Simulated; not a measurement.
# CH3Cl3HfS: inputs that go wrong

Aim: try 3 inputs for CH3Cl3HfS as typed, read how each ends, and find what has to change.

Method: the settings change from run to run; program: unnamed code, Gaussian basis.

### Step 1. The geometry

The structure was relaxed beforehand with PBE0-D4 in a triple-zeta def2 set. Hf takes a core potential in def2 sets; no spin-orbit term is included.

SMILES `C[S][Hf]([Cl])([Cl])[Cl]`, 9 atoms, charge 0, spin multiplicity 1.

Atoms are counted from 1 here; the program's logs count them from 0.

Bond lengths: C1–S2 1.829 Å, C1–H7 1.089 Å, C1–H8 1.098 Å, C1–H9 1.089 Å, S2–Hf3 2.386 Å, Hf3–Cl4 2.335 Å, Hf3–Cl5 2.320 Å, Hf3–Cl6 2.335 Å. Angles: S2–C1–H7 108.6°, S2–C1–H8 114.1°, S2–C1–H9 108.6°, H7–C1–H8 107.4°, H7–C1–H9 110.7°, H8–C1–H9 107.4°, C1–S2–Hf3 89.8°, S2–Hf3–Cl4 108.9°, S2–Hf3–Cl5 106.9°, S2–Hf3–Cl6 108.9°, Cl4–Hf3–Cl5 111.3°, Cl4–Hf3–Cl6 109.6°, Cl5–Hf3–Cl6 111.2°.

### Step 2. Try 1

in.yaml reads:

```yaml
crystal:
  periodic: [false, false, false]
  atoms:
    - {symbol: C, position_ang: [-0.044410, -1.342095, 0.817494]}
    - {symbol: S, position_ang: [1.369106, -0.815092, -0.216170]}
    - {symbol: Hf, position_ang: [0.191121, 1.177339, -0.795162]}
    - {symbol: Cl, position_ang: [-1.808390, 0.592807, -1.850436]}
    - {symbol: Cl, position_ang: [1.570672, 2.386568, -2.215288]}
    - {symbol: Cl, position_ang: [-0.272359, 2.374267, 1.155712]}
    - {symbol: H, position_ang: [0.299101, -1.454136, 1.844276]}
    - {symbol: H, position_ang: [-0.881918, -0.632221, 0.826793]}
    - {symbol: H, position_ang: [-0.422922, -2.287436, 0.432781]}
basis:
  gaussian: {orbitals: def2-TZVP}
magnetization: {spin_polarized: true, initial_magnetization: 2}
hamiltonian: {xc: {name: wB97M-V}, dispersion: rvv10}
accuracy: high
output: {forces: true}
```

The run is started by

```console
> dft run in.yaml --threads 4 --pin off --events-out ev --progress --plain --max-ram 11315MiB
```

What it wrote:

```text
Error: invalid value for `hamiltonian.dispersion`: this functional's text states its nonlocal part
```

Run time: 0.05 s. Hardware: 4 threads of Arm Neoverse V1, shared host.

What is wrong: Refused before any calculation. The dispersion term doesn't go with the functional. It also asks for charge 0 and multiplicity 3, another species or state than the molecule above. To mend it, leave the dispersion key out, since this functional holds its own nonlocal correlation, and set charge and spin to those of the species named.

### Step 3. Try 2

in.yaml reads:

```yaml
crystal:
  periodic: [false, false, false]
  atoms:
    - {symbol: C, position_ang: [-0.044410, -1.342095, 0.817494]}
    - {symbol: S, position_ang: [1.369106, -0.815092, -0.216170]}
    - {symbol: Hf, position_ang: [0.191121, 1.177339, -0.795162]}
    - {symbol: Cl, position_ang: [-1.808390, 0.592807, -1.850436]}
    - {symbol: Cl, position_ang: [1.570672, 2.386568, -2.215288]}
    - {symbol: Cl, position_ang: [-0.272359, 2.374267, 1.155712]}
    - {symbol: H, position_ang: [0.299101, -1.454136, 1.844276]}
    - {symbol: H, position_ang: [-0.881918, -0.632221, 0.826793]}
    - {symbol: H, position_ang: [-0.422922, -2.287436, 0.432781]}
basis:
  gaussian: {orbitals: def2-mTZVPP, nuclear_model: gaussian}
hamiltonian: {xc: {name: PBE1PBE}}
output: {forces: true}
```

Same command.

What it wrote:

```text
Error: YAML parse error: error: line 15 column 19: hamiltonian.xc: no functional is named "PBE1PBE"; the names, which are not case-sensitive, are SVWN5, SPW92, PBE, PBE0, PBEsol, revPBE, revPBE0, RPBE, rPW86-PBE, HSE06, wPBEh, LC-wPBE, HISS, HF, BLYP, B3LYP, B3LYP5, BHLYP, CAM-B3LYP, r2SCAN, r2SCANh, r2SCAN0, r2SCAN50, B97, wB97, wB97X, wB97X-V, B97M-V, wB97M-V, B2PLYP, B2GP-PLYP, PBE0-DH, PBE-QIDH
  --> <input>:15:19
   |
13 | basis:
14 |   gaussian: {orbitals: def2-mTZVPP, nuclear_model: gaussian}
15 | hamiltonian: {xc: {name: PBE1PBE}}
   |                   ^ hamiltonian.xc: no functional is named "PBE1PBE"; the names, which are not case-sensitive, are SVWN5, SPW92, PBE, PBE0, PBEsol, revPBE, revPBE0, RPBE, rPW86-PBE, HSE06, wPBEh, LC-wPBE, HISS, HF, BLYP, B3LYP, B3LYP5, BHLYP, CAM-B3LYP, r2SCAN, r2SCANh, r2SCAN0, r2SCAN50, B97, wB97, wB97X, wB97X-V, B97M-V, wB97M-V, B2PLYP, B2GP-PLYP, PBE0-DH, PBE-QIDH
16 | output: {forces: true}
   |
```

It took 0.05 s on 4 threads of Arm Neoverse V1, shared host.

**Diagnosis.** The program refused the input. The method's name isn't one that the program takes here. To mend it, name a functional that the program knows.

### Step 4. Try 3

in.yaml reads:

```yaml
crystal:
  periodic: [false, false, false]
  atoms:
    - {symbol: C, position_ang: [-0.044410, -1.342095, 0.817494]}
    - {symbol: S, position_ang: [1.369106, -0.815092, -0.216170]}
    - {symbol: Hf, position_ang: [0.191121, 1.177339, -0.795162]}
    - {symbol: Cl, position_ang: [-1.808390, 0.592807, -1.850436]}
    - {symbol: Cl, position_ang: [1.570672, 2.386568, -2.215288]}
    - {symbol: Cl, position_ang: [-0.272359, 2.374267, 1.155712]}
    - {symbol: H, position_ang: [0.299101, -1.454136, 1.844276]}
    - {symbol: H, position_ang: [-0.881918, -0.632221, 0.826793]}
    - {symbol: H, position_ang: [-0.422922, -2.287436, 0.432781]}
basis:
  gaussian: {orbitals: def2-SVP}
hamiltonian: {xc: {name: TPSS}}
output: {forces: true}
```

Same command.

What it wrote:

```text
Error: YAML parse error: error: line 15 column 19: hamiltonian.xc: no functional is named "TPSS"; the names, which are not case-sensitive, are SVWN5, SPW92, PBE, PBE0, PBEsol, revPBE, revPBE0, RPBE, rPW86-PBE, HSE06, wPBEh, LC-wPBE, HISS, HF, BLYP, B3LYP, B3LYP5, BHLYP, CAM-B3LYP, r2SCAN, r2SCANh, r2SCAN0, r2SCAN50, B97, wB97, wB97X, wB97X-V, B97M-V, wB97M-V, B2PLYP, B2GP-PLYP, PBE0-DH, PBE-QIDH
  --> <input>:15:19
   |
13 | basis:
14 |   gaussian: {orbitals: def2-SVP}
15 | hamiltonian: {xc: {name: TPSS}}
   |                   ^ hamiltonian.xc: no functional is named "TPSS"; the names, which are not case-sensitive, are SVWN5, SPW92, PBE, PBE0, PBEsol, revPBE, revPBE0, RPBE, rPW86-PBE, HSE06, wPBEh, LC-wPBE, HISS, HF, BLYP, B3LYP, B3LYP5, BHLYP, CAM-B3LYP, r2SCAN, r2SCANh, r2SCAN0, r2SCAN50, B97, wB97, wB97X, wB97X-V, B97M-V, wB97M-V, B2PLYP, B2GP-PLYP, PBE0-DH, PBE-QIDH
16 | output: {forces: true}
   |
```

It took 0.05 s on 4 threads of Arm Neoverse V1, shared host.

What is wrong: Refused before any calculation. The method's name isn't one that the program takes here. To mend it, name a functional that the program knows.

### Step 5. Summary

| try | level | ended | cause | time |
| --- | --- | --- | --- | --- |
| 1 | wB97M-V/def2-TZVP | refused | the dispersion term doesn't go with the functional | 0.05 s |
| 2 | PBE1PBE/def2-mTZVPP | refused | the method's name isn't one that the program takes here | 0.05 s |
| 3 | TPSS/def2-SVP | refused | the method's name isn't one that the program takes here | 0.05 s |

In words: 3 refused. A refusal costs next to no computing time.
